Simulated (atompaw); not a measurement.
# A PAW (atompaw) potential for silicon, from input to tests

Aim: build the potential from the settings below, then test how well it stands in for the atom: scattering, ghost states and the plane-wave cutoff that it needs.

Program: atompaw 4.2.0.5. Reference atom: PBE, scalar-relativistic, spherical and spin-unpolarised. All values are calculated.

## Step 1: Starting point

Typed settings, in words:

- element: silicon (Si, Z = 14)
- type: PAW
- frozen core: [Ne]
- valence charge: 4
- reference configuration: 3s2 3p2
- partial waves: 3s (bound): rc 2.10 bohr; 3s channel at 0.95 Ry: rc 2.10 bohr; 3p (bound): rc 2.10 bohr; 3p channel at 0.15 Ry: rc 1.85 bohr; 3d channel at 0.35 Ry: rc 2.10 bohr; 3d channel at 1.35 Ry: rc 2.10 bohr
- local potential: troulliermartins scheme with l = 3 at 0.5 Ry, radius 1.55 bohr
- core correction: smooth core density matched at 1.45 bohr
- augmentation charge: sinc compensation charge, radius 0.96 bohr; PAW radius 2.10 bohr; waves and projectors: custom rrkj gramschmidtortho

The outer shells as boxes (Hund's rule for the drawing; the calculation is spin-unpolarised):

```
[Ne] core
3s [↑↓]
3p [↑ ][↑ ][  ]
```

## Step 2: Generation

File Si.input:

```
Si 14
GGA-PBE scalarrelativistic loggrid 1500 logderivrange -3 5 201
3 3 0 0 0 0
3 1 2
0 0 0
c
c
v
c
v
2
2.10 0.96 1.55 1.45
y
0.95
n
y
0.15
n
y
0.35
y
1.35
n
custom rrkj gramschmidtortho sinc
3 0.5 troulliermartins
2.10
2.10
2.10
1.85
2.10
2.10
PWSCFOUT
UPFDX 0.0125d0 UPFXMIN -7.d0 UPFZMESH 14.d0
END
```

Command:

```sh
$ atompaw < Si.input > Si.log
```

The output, the file Si (summary file):

```text
 Completed calculations for Si (AE)

 Exchange-correlation type: GGA, Perdew-Burke-Ernzerhof

 Radial integration grid is logarithmic 
 r0 =   5.6515946E-04 h =   7.9122324E-03   n =      1500 rmax =   8.0000000E+01

 Scalar relativistic calculation

 AEatom converged in  30 iterations
   nz     =  14.00
   delta  =       2.219829244324E-17

 All Electron Orbital energies:         
  n  l      occupancy      energy
  1  0      2.0000000E+00 -1.3126400E+02
  2  0      2.0000000E+00 -1.0253096E+01
  3  0      2.0000000E+00 -7.9472925E-01
  2  1      6.0000000E+00 -7.0234712E+00
  3  1      2.0000000E+00 -2.9996295E-01

 Total energy
   Total                    :     -579.67368138932579

 ---
 Completed calculations for Si (SC)

 Exchange-correlation type: GGA, Perdew-Burke-Ernzerhof

 Radial integration grid is logarithmic 
 r0 =   5.6515946E-04 h =   7.9122324E-03   n =      1500 rmax =   8.0000000E+01

 Scalar relativistic calculation

 SCatom converged in   1 iterations
   nz     =  14.00
   delta  =       1.698419930797E-18

 Valence Electron Orbital energies:         
  n  l      occupancy      energy
   3  0      2.0000000E+00 -7.9472925E-01
   3  1      2.0000000E+00 -2.9996295E-01

 Total energy
   Total                    :     -579.67368138938764
   Valence                  :      -46.32758577969085

 PAW parameters: 
       lmax =            2
         rc =    2.1004209338170639     
        irc =         1040
   rc_shape =   0.96698116868718897     
    rc_vloc =    1.5548491890057996     
    rc_core =    1.4594460495643602     
   Vloc: Norm-conserving Troullier-Martins with l= 3;e=   5.0000E-01
   Projector type: RRKJ pseudization + Gram-Schmidt ortho.
   Sinc^2 compensation charge shape zeroed at   9.6698E-01

 Number of basis functions     6
 No.   n  nodes  l      Energy         Cp coeff         Occ
  1    3    2    0   -0.7947292E+00  0.1000000E+01  0.2000000E+01
  2  999    3    0    0.9500000E+00  0.1538009E-01  0.0000000E+00
  3    3    1    1   -0.2999630E+00  0.1000000E+01  0.2000000E+01
  4  999    2    1    0.1500000E+00  0.6520947E-02  0.0000000E+00
  5  999    0    2    0.3500000E+00  0.1000000E+01  0.0000000E+00
  6  999    1    2    0.1350000E+01 -0.4208137E-01  0.0000000E+00

 Eigenvalues of overlap operator (in the basis of projectors):
    1        6.37126227E-03
    2        1.21614279E+00
    3        1.65856151E+00
    4        1.73214565E+00
    5        2.88631514E+01
    6        2.91072216E+04

 Orbital leakage outside PAW augmentation regions
   orb  is_core?  %out_of_sphere
   1 0    T           0.00
   2 0    T           0.01
   3 0    F          47.18
   2 1    T           0.03
   3 1    F          68.15

 Summary of PAW energies
   Total valence energy     :    -46.32759376233717
   Smooth energy            :     26.92529311703329
   One center               :    -73.25288687937046
   Smooth kinetic           :      2.81884889239474
   Vloc energy              :      0.19825285156769
   Smooth exch-corr         :     -3.20810446416939
   One-center xc            :    -38.08924040313460

  Detected negative values for pseudo core + nhat
    which may cause trouble 
  Please try reducing rc_core and or adjusting compensation charge shape
```

It took 1.3 s on 1 thread of Intel Xeon 6975P-C, shared host.

All-electron and pseudo partial waves u(r) = r·R(r), from the program's wave files:

```
r (bohr)    3p AE   3p PS
   0.081  -0.0753  0.0033
   0.162  -0.1783  0.0130
   0.242  -0.2411  0.0287
   0.323  -0.2588  0.0504
   0.404  -0.2391  0.0771
   0.485  -0.1938  0.1083
   0.565  -0.1335  0.1426
   0.646  -0.0640  0.1800
   0.727   0.0088  0.2193
   0.808   0.0814  0.2594
   0.888   0.1505  0.2991
   0.969   0.2164  0.3385
   1.050   0.2774  0.3765
   1.131   0.3329  0.4124
   1.212   0.3830  0.4459
   1.292   0.4273  0.4762
   1.373   0.4670  0.5039
   1.454   0.5017  0.5285
   1.535   0.5314  0.5501
   1.615   0.5561  0.5684
   1.696   0.5766  0.5841
   1.777   0.5930  0.5970
   1.858   0.6056  0.6073
   1.938   0.6146  0.6151
   2.019   0.6205  0.6205
   2.100   0.6235  0.6235
```

## Step 3: Scattering by logarithmic derivatives

Taken from the files of the generation run. The phase is arctan(r·u′/u) with u = r·R, unwrapped, with energies in Ry. A pole is an energy at which the radial function vanishes at the test radius. The pseudo phase is shifted by a multiple of π to meet the all-electron one at the reference energy. Levels narrower than the energy grid can be missing from the poles. The last column is the largest difference on the grid between −1 and +1 Ry.

```tsv
channel	radius (bohr)	reference (Ry)	poles AE	poles PS	window around the reference with phases within 0.05 rad (Ry)	largest difference near zero (rad)
s	2.10	-0.79	1.52	1.52	below 4.1	0.000
p	2.10	-0.30	2.48	2.41	below 3.6	0.000
d	2.10	0.35	3.24	2.91, 3.67	below 2.9	0.000
```

Phases (rad) along the scan:

```
E (Ry)    p AE    p PS    d AE    d PS
 -3.00   1.244   1.243   1.304   1.303
 -2.52   1.202   1.201   1.282   1.281
 -2.04   1.141   1.141   1.254   1.253
 -1.56   1.045   1.045   1.216   1.216
 -1.08   0.872   0.871   1.164   1.163
 -0.60   0.501   0.501   1.083   1.083
 -0.12  -0.251  -0.251   0.944   0.944
  0.36  -0.926  -0.926   0.661   0.661
  0.84  -1.239  -1.239   0.019   0.019
  1.32  -1.393  -1.395  -0.788  -0.788
  1.80  -1.486  -1.488  -1.198  -1.198
  2.28  -1.549  -1.555  -1.387  -1.391
  2.76  -1.599  -1.612  -1.496  -1.517
  3.24  -1.641  -1.669  -1.571  -4.582
  3.72  -1.682  -1.744  -1.632  -4.720
  4.20  -1.726  -1.883  -1.689  -4.773
  4.68  -1.776  -2.393  -1.750  -4.817
```

## Step 4: Cutoff and ghost test in a Bessel basis

A separate test, outside the generator: the pseudo-atom's Hamiltonian at the reference potential is diagonalised in spherical Bessel functions j_l(qr) that vanish at 20 bohr, with q² up to the cutoff.

All-electron valence levels (Ry): 3s -0.7947, 3p -0.3000. The lowest levels of each channel (Ry) by cutoff; the last column sums, over occupied levels, occupation times the distance from the level at 400 Ry. A positive value at high cutoff is not a bound level.

```
cutoff (Ry)     s #1     p #1    d #1    f #1  Σ f·Δε (mRy)
          8  -0.7946  -0.2952  0.0549  0.1092           9.7
         10  -0.7946  -0.2984  0.0548  0.1092           3.5
         12  -0.7947  -0.2994  0.0547  0.1092           1.4
         15  -0.7947  -0.2999  0.0547  0.1092           0.4
         18  -0.7947  -0.2999  0.0546  0.1092           0.1
         21  -0.7947  -0.3000  0.0546  0.1092           0.1
        400  -0.7948  -0.3000  0.0546  0.1092           0.0
```

The sum stays within 10 mRy from 8 Ry and within 1 mRy from 15 Ry. The sum leaves out empty levels, which can need more. Ghost test: no level below the all-electron spectrum of its channel (s, p, d, f tested).

## Step 5: Results

| quantity | value |
| --- | --- |
| cutoffs for 10 and 1 mRy, occupied levels | 8 Ry and 15 Ry |
| bound ghosts | none found |
| largest phase difference near zero energy, channels read | 0.000 rad |
| lowest eigenvalue of the overlap (Bessel basis) | 0.377 (s) |
| share of valence orbitals outside the PAW sphere | 3s 47 %, 3p 68 % |
| UPF file | not written |

**Reading.** The potential is soft on the atom: the looser tolerance needs 8 Ry. The slowest occupied level is 3p: taken alone it needs 12 Ry to come within 1 mRy, against 6 Ry or less for 3s. It is free of bound ghosts as far as tested. Near zero energy the phases of the channels with partial waves agree within 0.001 rad. The pseudo core plus compensation charge is negative at some radii, so no UPF file was written. All of this concerns the isolated atom, not yet a solid.
